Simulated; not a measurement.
# KZr5Cu: one candidate structure, part 3 of 3

Aim: relax KZr5Cu from this start, ZnPd5Se type (P4/mmm, No. 123), and see where it ends.

DFT PBE, scalar-relativistic, plane waves, PAW. Earlier steps stand in the parts before.

### 4 Full relaxation

The input, input.yaml:

```yaml
crystal:
  lattice:
    - [4.5912524118, 0.0, 0.0]
    - [0.0, 4.5912524118, 0.0]
    - [0.0, 0.0, 7.91251077]
  atoms:
    - { symbol: K, position: [0.5, 0.5, 0.0] }
    - { symbol: Zr, position: [0.5, 0.0, 0.6951552385] }
    - { symbol: Zr, position: [0.0, 0.5, 0.6951552385] }
    - { symbol: Zr, position: [0.5, 0.0, 0.3048447615] }
    - { symbol: Zr, position: [0.0, 0.5, 0.3048447615] }
    - { symbol: Zr, position: [0.0, 0.0, 0.0] }
    - { symbol: Cu, position: [0.0, 0.0, 0.5] }
basis:
  ecutwfc: 420
kpoints:
  mp_grid: { grid: [8, 8, 6] }
hamiltonian:
  xc: pbe
scf:
  occupations: { method: gaussian, width: 0.1 }
output:
  forces: true
  stress: true
  eigenvalues: true
relax:
  adjacent_minimum: "off"
  f_tol: 0.01
  max_steps: 80
  cell: { stress_tol: 0.05 }
```

On the command line:

```bash
$ dft run input.yaml --threads 1 --pin off --max-ram 2560MiB --backend cpu --events-out ev --progress --plain --runs-dir out
```

Standard output:

```text
Warning: RAYON_NUM_THREADS=1 ignored (pool sized by the plan → 1); use --threads N
Engine: dft, aarch64-unknown-linux-gnu
Pseudopotentials: kind: paw
Pseudopotential: K, paw, valence charge 9, recommended cutoff 420 eV (normal), K.paw
Pseudopotential: Zr, paw, valence charge 12, recommended cutoff 420 eV (normal), Zr.paw
Pseudopotential: Cu, paw, valence charge 19, recommended cutoff 420 eV (normal), Cu.paw
Functional definition: PBE
  parameter kappa = 0.804
  parameter beta = 0.06672455060314922
  exchange = pbe_x(kappa = kappa, mu = beta*pi^2/3)
  correlation = pbe_c(beta = beta)
Crystal: 7 atoms, lattice volume = 166.793 Å³
Basis set: ecut = 420 eV, 3307 PW (Γ), exchange–correlation on 64×64×108 points (8 copies of the dense FFT grid, shifted against one another)
Bands: 53, of which v1, the nominal top of the filled ones, is band 44 counted from 1 (43 counted from 0)
Symmetry: 16 space group operations
Space group: P4/mmm (ITA 123), of the structure as read, at distance tolerance 5.5e-5 Å
k-points: 60 of 384
Non-local potential: K, projectors of the file, l = 0: 3, l = 1: 2, l = 2: 2
Non-local potential: Zr, projectors of the file, l = 0: 3, l = 1: 2, l = 2: 2, l = 3: 2
Non-local potential: Cu, projectors of the file, l = 0: 3, l = 1: 2, l = 2: 3, l = 3: 1
PAW form: soft (Blöchl's): semilocal exchange-correlation on the pseudo side does not see the compensation charge
PAW one-centre angular grid: K, 110 points (default); XC on 64 Gauss nodes
PAW one-centre angular grid: Zr, 590 points (default); XC on 64 Gauss nodes
PAW one-centre angular grid: Cu, 590 points (default); XC on 64 Gauss nodes
Initial density: superposition of atomic densities (neutral atoms: chi_scale 0, normalization atom), corrected by the library's trained network
Initial wavefunctions: pseudopotential atomic-orbital guess
Functional: x = pbe(κ = 0.804, μ = 0.2195149727645171), c = pbe(β = 0.06672455060314922)
SCF iter   1: F=—  HF=-29077.520113 eV  |F-HF|=—  |Δ(HF+E_count)|=         —  Δρ=7.78e-3  dr2=8.78e-2  ethr=1.77e-3  ⟨swp⟩=6.1  Hψ=10733  notcnv=0
preconditioner: auto → Kerker (q_TF=auto, 2.452 Å⁻¹)  [metal: Δε(μ)=0.005 eV  Ē_g=5.017 eV  σ=0.100 eV  W_gap=0.03  n_scr=38 (ndim 8)  ℏωp=17.7 eV  f_vac=0.000  D(μ)=9.69/eV (n_scr^D=108)]
SCF iter   2: F=—  HF=-29077.516603 eV  |F-HF|=—  |Δ(HF+E_count)|=   3.51e-3  Δρ=2.59e-3  dr2=1.47e-2  ethr=9.98e-5  ⟨swp⟩=2.0  Hψ=4397  notcnv=0  defer=2
SCF iter   3: F=—  HF=-29077.514394 eV  |F-HF|=—  |Δ(HF+E_count)|=   2.21e-3  Δρ=1.89e-3  dr2=9.55e-3  ethr=1.67e-5  ⟨swp⟩=2.0  Hψ=5223  notcnv=0  defer=2
SCF iter   4: F=—  HF=-29077.513455 eV  |F-HF|=—  |Δ(HF+E_count)|=   9.39e-4  Δρ=3.94e-4  dr2=4.18e-4  ethr=1.09e-5  ⟨swp⟩=2.0  Hψ=3879  notcnv=0  defer=2
SCF iter   5: F=—  HF=-29077.513432 eV  |F-HF|=—  |Δ(HF+E_count)|=   2.25e-5  Δρ=2.26e-4  dr2=1.14e-4  ethr=4.75e-7  ⟨swp⟩=2.0  Hψ=3845  notcnv=0  defer=2
SCF iter   6: F=—  HF=-29077.513412 eV  |F-HF|=—  |Δ(HF+E_count)|=   1.99e-5  Δρ=3.97e-5  dr2=5.22e-6  ethr=1.29e-7  ⟨swp⟩=2.0  Hψ=3991  notcnv=0  defer=2
SCF iter   7: F=—  HF=-29077.513369 eV  |F-HF|=—  |Δ(HF+E_count)|=   4.37e-5  Δρ=1.42e-5  dr2=9.02e-7  ethr=5.94e-9  ⟨swp⟩=2.3  Hψ=5619  notcnv=0  defer=2
SCF iter   8: F=-29077.513369 eV  HF=-29077.513369 eV  |F-HF|=2.51e-8  |Δ(HF+E_count)|=   8.75e-8  Δρ=5.30e-6  dr2=6.96e-8  ethr=1.14e-10  ⟨swp⟩=8.0  Hψ=12600  notcnv=0
SCF 1 converged in 8 iterations: F = -29077.513369 eV  dr2 = 6.96e-8
relax step   1: F+E_penalty+E_count = -29077.51336860 eV  Δ(F+E_penalty+E_count) = +0.000e0 eV  max|allowed force component| = 1.921e-2 eV/Å  Δτ_max = 0.0000 Å  P = +0.308 GPa  Ω = 166.793 Å³  (8 SCF iters, dr2 threshold 1.00e-7 eV, accepted)
Crystal: 7 atoms, lattice volume = 168.120 Å³
Basis set: ecut = 420 eV, 3315 PW (Γ), exchange–correlation on 64×64×108 points (8 copies of the dense FFT grid, shifted against one another)
Initial density: handed on by an earlier stage of this run
Initial wavefunctions: those handed on with the density
iter 1 solved again at ethr=5.34e-5 eV; its pass at ethr=3.10e-3 eV (dr2=4.70e-2 eV) is discarded
SCF iter   1: F=—  HF=-29077.517760 eV  |F-HF|=—  |Δ(HF+E_count)|=         —  Δρ=3.18e-3  dr2=4.79e-2  ethr=5.34e-5  ⟨swp⟩=1.0  Hψ=10778  notcnv=0
preconditioner: auto → Kerker (q_TF=auto, 2.449 Å⁻¹)  [metal: Δε(μ)=0.003 eV  Ē_g=4.991 eV  σ=0.100 eV  W_gap=0.02  n_scr=38 (ndim 8)  ℏωp=17.7 eV  f_vac=0.000  D(μ)=9.56/eV (n_scr^D=108)]
SCF iter   2: F=—  HF=-29077.514862 eV  |F-HF|=—  |Δ(HF+E_count)|=   2.90e-3  Δρ=7.81e-4  dr2=6.78e-3  ethr=5.34e-5  ⟨swp⟩=2.0  Hψ=3398  notcnv=0
SCF iter   3: F=—  HF=-29077.514229 eV  |F-HF|=—  |Δ(HF+E_count)|=   6.34e-4  Δρ=6.92e-4  dr2=1.82e-3  ethr=7.71e-6  ⟨swp⟩=2.0  Hψ=3587  notcnv=0
SCF iter   4: F=—  HF=-29077.514074 eV  |F-HF|=—  |Δ(HF+E_count)|=   1.55e-4  Δρ=2.00e-4  dr2=7.92e-5  ethr=2.06e-6  ⟨swp⟩=2.0  Hψ=3605  notcnv=0
SCF iter   5: F=—  HF=-29077.514033 eV  |F-HF|=—  |Δ(HF+E_count)|=   4.11e-5  Δρ=3.93e-5  dr2=5.44e-6  ethr=9.00e-8  ⟨swp⟩=2.0  Hψ=5833  notcnv=0
SCF iter   6: F=—  HF=-29077.514033 eV  |F-HF|=—  |Δ(HF+E_count)|=   1.50e-7  Δρ=1.26e-5  dr2=5.90e-7  ethr=6.18e-9  ⟨swp⟩=2.0  Hψ=5814  notcnv=0
SCF iter   7: F=—  HF=-29077.514033 eV  |F-HF|=—  |Δ(HF+E_count)|=   6.15e-9  Δρ=1.15e-5  dr2=4.21e-7  ethr=3.66e-10  ⟨swp⟩=5.4  Hψ=10542  notcnv=0
SCF iter   8: F=-29077.514033 eV  HF=-29077.514033 eV  |F-HF|=5.44e-9  |Δ(HF+E_count)|=   4.91e-8  Δρ=1.71e-6  dr2=1.02e-8  ethr=3.66e-10  ⟨swp⟩=3.1  Hψ=8788  notcnv=0
SCF 2 converged in 8 iterations: F = -29077.514033 eV  dr2 = 1.02e-8
relax step   2: F+E_penalty+E_count = -29077.51403257 eV  Δ(F+E_penalty+E_count) = -6.640e-4 eV  max|allowed force component| = 6.533e-3 eV/Å  Δτ_max = 0.0062 Å  P = -0.175 GPa  Ω = 168.120 Å³  energy of the carried Pulay correction = -1.448e-4 eV  (8 SCF iters, dr2 threshold 3.22e-7 eV, accepted)
Crystal: 7 atoms, lattice volume = 167.649 Å³
iter 1 solved again at ethr=5.72e-6 eV; its pass at ethr=3.10e-3 eV (dr2=5.03e-3 eV) is discarded
SCF iter   1: F=—  HF=-29077.514816 eV  |F-HF|=—  |Δ(HF+E_count)|=         —  Δρ=1.12e-3  dr2=5.16e-3  ethr=5.72e-6  ⟨swp⟩=1.0  Hψ=10577  notcnv=0
preconditioner: auto → Kerker (q_TF=auto, 2.450 Å⁻¹)  [metal: Δε(μ)=0.007 eV  Ē_g=4.966 eV  σ=0.100 eV  W_gap=0.04  n_scr=38 (ndim 8)  ℏωp=17.7 eV  f_vac=0.000  D(μ)=9.91/eV (n_scr^D=108)]
SCF iter   2: F=—  HF=-29077.514502 eV  |F-HF|=—  |Δ(HF+E_count)|=   3.14e-4  Δρ=2.40e-4  dr2=6.94e-4  ethr=5.72e-6  ⟨swp⟩=2.0  Hψ=3416  notcnv=0
SCF iter   3: F=—  HF=-29077.514436 eV  |F-HF|=—  |Δ(HF+E_count)|=   6.51e-5  Δρ=2.24e-4  dr2=1.94e-4  ethr=7.89e-7  ⟨swp⟩=2.0  Hψ=3541  notcnv=0
SCF iter   4: F=—  HF=-29077.514420 eV  |F-HF|=—  |Δ(HF+E_count)|=   1.64e-5  Δρ=5.91e-5  dr2=7.22e-6  ethr=2.21e-7  ⟨swp⟩=2.0  Hψ=3555  notcnv=0
SCF iter   5: F=—  HF=-29077.514375 eV  |F-HF|=—  |Δ(HF+E_count)|=   4.47e-5  Δρ=9.60e-6  dr2=3.40e-7  ethr=8.20e-9  ⟨swp⟩=2.0  Hψ=5833  notcnv=0
SCF iter   6: F=-29077.514375 eV  HF=-29077.514375 eV  |F-HF|=1.55e-8  |Δ(HF+E_count)|=   9.41e-9  Δρ=3.49e-6  dr2=4.28e-8  ethr=9.91e-11  ⟨swp⟩=5.2  Hψ=10714  notcnv=0
SCF 3 converged in 6 iterations: F = -29077.514375 eV  dr2 = 4.28e-8
relax step   3: F+E_penalty+E_count = -29077.51437530 eV  Δ(F+E_penalty+E_count) = -3.427e-4 eV  max|allowed force component| = 5.497e-4 eV/Å  Δτ_max = 0.0018 Å  P = -0.002 GPa  Ω = 167.649 Å³  energy of the carried Pulay correction = -9.363e-5 eV  (6 SCF iters, dr2 threshold 8.72e-8 eV, accepted)
Initial wavefunctions: pseudopotential atomic-orbital guess (no wavefunctions were taken with the density)
iter 1 solved again at ethr=8.12e-7 eV; its pass at ethr=3.10e-3 eV (dr2=7.14e-4 eV) is discarded
SCF iter   1: F=—  HF=-29077.514479 eV  |F-HF|=—  |Δ(HF+E_count)|=         —  Δρ=6.44e-5  dr2=1.92e-7  ethr=8.12e-7  ⟨swp⟩=3.1  Hψ=17562  notcnv=0
eigensolver tolerance schedule: the retry pair's looser diagonalisation over-reported the residual by 3722.55 of it (diagonalisation noise at 39.20 of the residual, at the tolerance the schedule requests for it); recorded, not acted on — ethr = c·dr2/N_el stays at c = 1.0e-1
preconditioner: auto → Kerker (q_TF=auto, 2.450 Å⁻¹)  [metal: Δε(μ)=0.006 eV  Ē_g=4.974 eV  σ=0.100 eV  W_gap=0.03  n_scr=38 (ndim 8)  ℏωp=17.7 eV  f_vac=0.000  D(μ)=9.83/eV (n_scr^D=108)]
SCF iter   2: F=—  HF=-29077.514459 eV  |F-HF|=—  |Δ(HF+E_count)|=   2.02e-5  Δρ=3.29e-5  dr2=7.05e-8  ethr=2.18e-10  ⟨swp⟩=3.1  Hψ=7498  notcnv=0
SCF iter   3: F=—  HF=-29077.514467 eV  |F-HF|=—  |Δ(HF+E_count)|=   8.21e-6  Δρ=4.22e-6  dr2=2.01e-8  ethr=8.01e-11  ⟨swp⟩=2.0  Hψ=4027  notcnv=0
SCF iter   4: F=—  HF=-29077.514467 eV  |F-HF|=—  |Δ(HF+E_count)|=   1.22e-8  Δρ=1.49e-6  dr2=3.85e-9  ethr=2.29e-11  ⟨swp⟩=2.0  Hψ=5585  notcnv=0
SCF iter   5: F=—  HF=-29077.514467 eV  |F-HF|=—  |Δ(HF+E_count)|=   8.08e-9  Δρ=5.67e-7  dr2=7.44e-10  ethr=4.37e-12  ⟨swp⟩=1.7  Hψ=3278  notcnv=0
SCF iter   6: F=—  HF=-29077.514467 eV  |F-HF|=—  |Δ(HF+E_count)|=  7.06e-10  Δρ=3.04e-7  dr2=1.10e-10  ethr=1.00e-12  ⟨swp⟩=2.0  Hψ=4086  notcnv=0
SCF iter   7: F=-29077.514467 eV  HF=-29077.514467 eV  |F-HF|=1.09e-11  |Δ(HF+E_count)|=  3.64e-12  Δρ=9.77e-8  dr2=8.10e-12  ethr=1.00e-12  ⟨swp⟩=4.3  Hψ=9653  notcnv=0
SCF 4 converged in 7 iterations: F = -29077.514467 eV  dr2 = 8.10e-12
relax step   4: F+E_penalty+E_count = -29077.51446717 eV  Δ(F+E_penalty+E_count) = -9.187e-5 eV  max|allowed force component| = 5.155e-4 eV/Å  Δτ_max = 0.0000 Å  P = -0.002 GPa  Ω = 167.649 Å³  stress off target by 8.53e-3 GPa  SCF on the basis re-selected at this cell (its energy is not comparable with the rows above)  (7 SCF iters)
basis re-selected at this cell: Δ(F+E_penalty+E_count) = -9.187e-5 eV, ΔP = +0.000 GPa vs the last step (what re-selecting the basis moved, of the pressure what is left beyond the Pulay correction that the steps carried, after the strain that the cell walked since its last selection, with what the two solves' SCF thresholds leave and, on support functions, any second-order correction that the steps lacked; it is no measure of the basis error at this ecutwfc). This SCF's stress stands 8.53e-3 GPa from its target on what of the cell is left free (relax.cell.stress_tol is 5.00e-2 GPa) and its largest allowed force component is 5.15e-4 eV/Å (relax.f_tol is 1.00e-2 eV/Å): within both
SCF converged after 7 iterations
Free energy (F): -29077.514467 eV
Harris-Foulkes:  -29077.514467 eV  (|F-HF|=1.09e-11)
Internal energy: -29077.465308 eV  (E = F + TS)
E sigma→0 (E₀):  -29077.489887 eV
Entropy (-TS):   -0.049159 eV (-7.023 meV/atom)
Fermi energy:    11.720080 eV
--- Per-component energies (eV) ---
  E_band       = -1116.310025
  E_kinetic    = 2212.223691
  E_local      = -10251.261059  (includes V_loc(G=0)·N_el)
  E_nonlocal   = 802.646683
  E_hartree    = 4111.956918
  E_xc         = -1028.614574
  E_vxc        = -1229.352720  (∫ρ·V_xc dr)
  E_paw        = -17210.625013  (= ΣΔE_a)
  E_vpaw       = -874.480765  (= ΣTr[D̂ρ^β])
  E_aug_tail   = 0.000389  (compensation charges beyond the density's cutoff)
  E_ewald      = -7713.792341
  E_smearing   = -0.049159  (= −TS)
  E_closure    = 0.000000  (closes the sum)
  Σ components = -29077.514467   (vs F -29077.514467, Δ=0.00e0)
--- Forces (eV/Å), atoms counted from 1 ---
  atom   1  K      0.00000000     0.00000000     0.00000000
  atom   2  Zr     0.00000000     0.00000000     0.00051548
  atom   3  Zr     0.00000000     0.00000000     0.00051548
  atom   4  Zr     0.00000000     0.00000000    -0.00051548
  atom   5  Zr     0.00000000     0.00000000    -0.00051548
  atom   6  Zr    -0.00000000    -0.00000000     0.00000000
  atom   7  Cu    -0.00000000    -0.00000000     0.00000000
  max |Σ_I F_I| component: 1.73e-18 eV/Å
--- Stress (GPa, compression-positive) ---
        0.001576       0.000000       0.000000
        0.000000       0.001576       0.000000
        0.000000       0.000000      -0.008531
  P = ⅓ Tr σ = -0.0018 GPa (-0.018 kbar)
--- Band table (eV; the first three rows and the last of 60) ---
  k-point 0: bands = ["-101.2910", "-58.6699", "-58.6699", "-58.5944", "-37.1312", "-37.0806", "-37.0580", "-37.0410", "-37.0049", "-18.3362", "-15.3557", "-15.3481", "-15.3481", "-15.2595", "-15.2595", "-15.2518", "-15.1454", "-15.1454", "-15.1441", "-14.9044", "-14.8928", "-14.8928", "-14.8720", "-14.8720", "-14.8142", "-2.0190", "-1.9870", "-1.9870", "6.1445", "8.1724", "8.2593", "8.3128", "8.4731", "8.4731", "8.7277", "9.2225", "9.7359", "10.2192", "10.5456", "10.5886", "10.5886", "10.8946", "11.1456", "11.1576", "11.1576", "11.3692", "12.9412", "13.6373", "13.6373", "13.6566", "13.7203", "13.7762", "14.3514"]
  k-point 1: bands = ["-101.2910", "-58.6699", "-58.6699", "-58.5944", "-37.1291", "-37.0864", "-37.0543", "-37.0410", "-37.0049", "-18.3361", "-15.3749", "-15.3434", "-15.3434", "-15.2675", "-15.2675", "-15.2510", "-15.1419", "-15.1419", "-15.1099", "-14.9052", "-14.8975", "-14.8975", "-14.8676", "-14.8676", "-14.8294", "-2.0197", "-1.9869", "-1.9869", "6.2143", "8.1894", "8.2678", "8.3145", "8.4019", "8.4740", "8.4740", "9.4036", "9.7913", "10.2744", "10.4203", "10.4203", "10.4714", "10.8725", "11.1589", "11.4484", "11.4484", "11.4714", "12.9550", "13.3288", "13.3611", "13.5775", "13.5775", "14.0318", "14.0318"]
  k-point 2: bands = ["-101.2910", "-58.6699", "-58.6699", "-58.5944", "-37.1233", "-37.0972", "-37.0492", "-37.0410", "-37.0050", "-18.3359", "-15.4044", "-15.3302", "-15.3302", "-15.2864", "-15.2864", "-15.2496", "-15.1355", "-15.1355", "-15.0390", "-14.9068", "-14.9043", "-14.9043", "-14.8711", "-14.8615", "-14.8615", "-2.0209", "-1.9868", "-1.9868", "6.3876", "7.9309", "8.2308", "8.2845", "8.3179", "8.4758", "8.4758", "9.5829", "9.8806", "10.2296", "10.2296", "10.3274", "10.4063", "10.8339", "11.1801", "11.6023", "12.0011", "12.0011", "12.7590", "12.9825", "13.2780", "13.3430", "13.3430", "13.5235", "13.5235"]
  k-point 59: bands = ["-101.2910", "-58.6699", "-58.6699", "-58.5944", "-37.0788", "-37.0788", "-37.0704", "-37.0425", "-37.0425", "-18.3318", "-15.4114", "-15.3921", "-15.3374", "-15.3007", "-15.3007", "-15.2761", "-15.2490", "-15.2490", "-14.9103", "-14.8872", "-14.8871", "-14.8871", "-14.8781", "-14.8324", "-14.7939", "-2.0414", "-2.0414", "-2.0031", "8.0375", "8.2098", "8.2098", "8.2338", "8.3287", "8.6846", "9.2152", "9.2152", "9.9406", "10.6741", "10.9198", "11.2616", "11.2616", "11.7094", "11.7094", "12.0407", "12.5015", "12.5973", "12.5973", "12.6159", "12.6159", "13.0485", "13.0836", "13.3655", "13.3655"]
--- Relaxed structure (3 steps of the walk, 3 accepted, 1 SCFs on fresh bases) ---
  F+E_penalty+E_count = -29077.51446717 eV   max|allowed force component| = 5.155e-4 eV/Å   (the final SCF, on the basis selected at the relaxed cell)
  cell:  # Å, volume = 167.6493 Å³
    - [4.60243036575688, -4.015929801674583e-35, 0.0]
    - [-4.015929801674583e-35, 4.60243036575688, 0.0]
    - [0.0, 0.0, 7.914568514854147]
  atoms:
    - { symbol: K, position: [0.5, 0.5, -1.5659861112913095e-20] }
    - { symbol: Zr, position: [0.5, 6.4958247299483555e-37, 0.6946065838462436] }
    - { symbol: Zr, position: [-4.254472593398607e-36, 0.5, 0.6946065838462436] }
    - { symbol: Zr, position: [0.5, -4.68167548104387e-38, 0.30539341615375626] }
    - { symbol: Zr, position: [-2.2881688913601867e-36, 0.5, 0.30539341615375626] }
    - { symbol: Zr, position: [-2.124310249523651e-36, -5.852094351304823e-39, -1.5659861112913095e-20] }
    - { symbol: Cu, position: [-2.165274909982785e-36, -5.852094351304823e-39, 0.5] }
```

Run time: 2 min. Hardware: 1 thread of Arm Neoverse V2, shared host; peak memory 0.68 GiB.

Relaxation path:

```
step  E - E(step 1) (eV/cell)  largest force component (eV/Å)  pressure (GPa)  volume (Å³)
   1                   0.0000                          0.0192            0.31       166.79
   2                  -0.0007                          0.0065           -0.18       168.12
   3                  -0.0010                          0.0006            0.00       167.65
   4                  -0.0011                          0.0005            0.00       167.65
```

Step 1 is the start. Step 4 repeats the geometry before it on a plane-wave basis chosen anew for that cell, so its energy need not be comparable with the rows above.

|  | before | after | change |
| --- | --- | --- | --- |
| a (Å) | 4.591 | 4.602 | +0.2 % |
| b (Å) | 4.591 | 4.602 | +0.2 % |
| c (Å) | 7.913 | 7.915 | 0.0 % |
| volume (Å³/atom) | 23.83 | 23.95 | +0.5 % |
| shortest distance (Å) | 2.767 | 2.769 | +0.1 % |
| space group (0.01 Å) | P4/mmm | P4/mmm | same |

The run keeps the 16 symmetry operations of the start, so it could not have lowered the symmetry.

### 5 Changed: xc r2scan, ecutwfc left out

The input, input.yaml:

```yaml
crystal:
  lattice:
    - [4.6024303658, 0.0, 0.0]
    - [0.0, 4.6024303658, 0.0]
    - [0.0, 0.0, 7.9145685149]
  atoms:
    - { symbol: K, position: [0.5, 0.5, 0.0] }
    - { symbol: Zr, position: [0.5, 0.0, 0.6946065838] }
    - { symbol: Zr, position: [0.0, 0.5, 0.6946065838] }
    - { symbol: Zr, position: [0.5, 0.0, 0.3053934162] }
    - { symbol: Zr, position: [0.0, 0.5, 0.3053934162] }
    - { symbol: Zr, position: [0.0, 0.0, 0.0] }
    - { symbol: Cu, position: [0.0, 0.0, 0.5] }
kpoints:
  mp_grid: { grid: [8, 8, 6] }
hamiltonian:
  xc: r2scan
scf:
  occupations: { method: gaussian, width: 0.1 }
output:
  forces: true
  eigenvalues: true
  stress: true
```

On the command line:

```bash
$ dft run input.yaml --threads 1 --pin off --max-ram 2560MiB --backend cpu --events-out ev --progress --plain --runs-dir out
```

Standard output, shortened:

```text
Warning: RAYON_NUM_THREADS=1 ignored (pool sized by the plan → 1); use --threads N
[...]
[... 1 set-up line as earlier in the session ...]
Pseudopotential: K, paw, valence charge 9, recommended cutoff 500 eV (meta_gga), K.paw
Pseudopotential: Zr, paw, valence charge 12, recommended cutoff 500 eV (meta_gga), Zr.paw
Pseudopotential: Cu, paw, valence charge 19, recommended cutoff 500 eV (meta_gga), Cu.paw
Functional definition: r2SCAN
[...]
Crystal: 7 atoms, lattice volume = 167.649 Å³
[...]
  atom   4  Zr     0.00000000     0.00000000     0.08851044
  atom   5  Zr     0.00000000     0.00000000     0.08851044
  atom   6  Zr    -0.00000000     0.00000000     0.00000000
  atom   7  Cu    -0.00000000    -0.00000000     0.00000000
[...]
--- Stress (GPa, compression-positive) ---
       -0.346881       0.000000       0.000000
        0.000000      -0.346881       0.000000
        0.000000       0.000000      -0.256343
  P = ⅓ Tr σ = -0.3167 GPa (-3.167 kbar)
--- Band table (eV; the first three rows and the last of 60) ---
[...]
```

It took 61 s on 1 thread of Arm Neoverse V2, shared host; peak memory 1 GiB.

```
    run     ending   energy change  pressure (GPa)  gap (eV)  force (eV/Å)  cycles   time
 step 4  converged               -             0.0      0.00          0.00       -  2 min
variant  converged  not comparable            -0.3      0.00          0.09      11   61 s
```

After a change of functional the difference of the totals has no physical meaning; the pressure goes from 0.0 to -0.3 GPa and the largest force goes from 0.00 to 0.09 eV/Å. The cutoff changed too.

### 6 Results

This closing draws on all 3 parts. Changes of volume or cell count from the first structure of part 1.

Formation energies count from the elements, computed with the same settings in runs not shown here.

| quantity | value |
| --- | --- |
| cell | a = 4.602 Å, b = 4.602 Å, c = 7.915 Å, α = 90.00°, β = 90.00°, γ = 90.00° |
| space group | P4/mmm (No. 123) |
| volume | 23.95 Å³/atom |
| gap on the mesh | none (metal) |
| formation energy from the elements | +0.664 eV/atom |

In words: The space group stayed P4/mmm, and from the first guess the volume went from 18.28 to 23.95 Å³/atom. The formation energy of +0.66 eV/atom is positive, so the elements lie lower than this structure; another structure of the compound can lie lower.
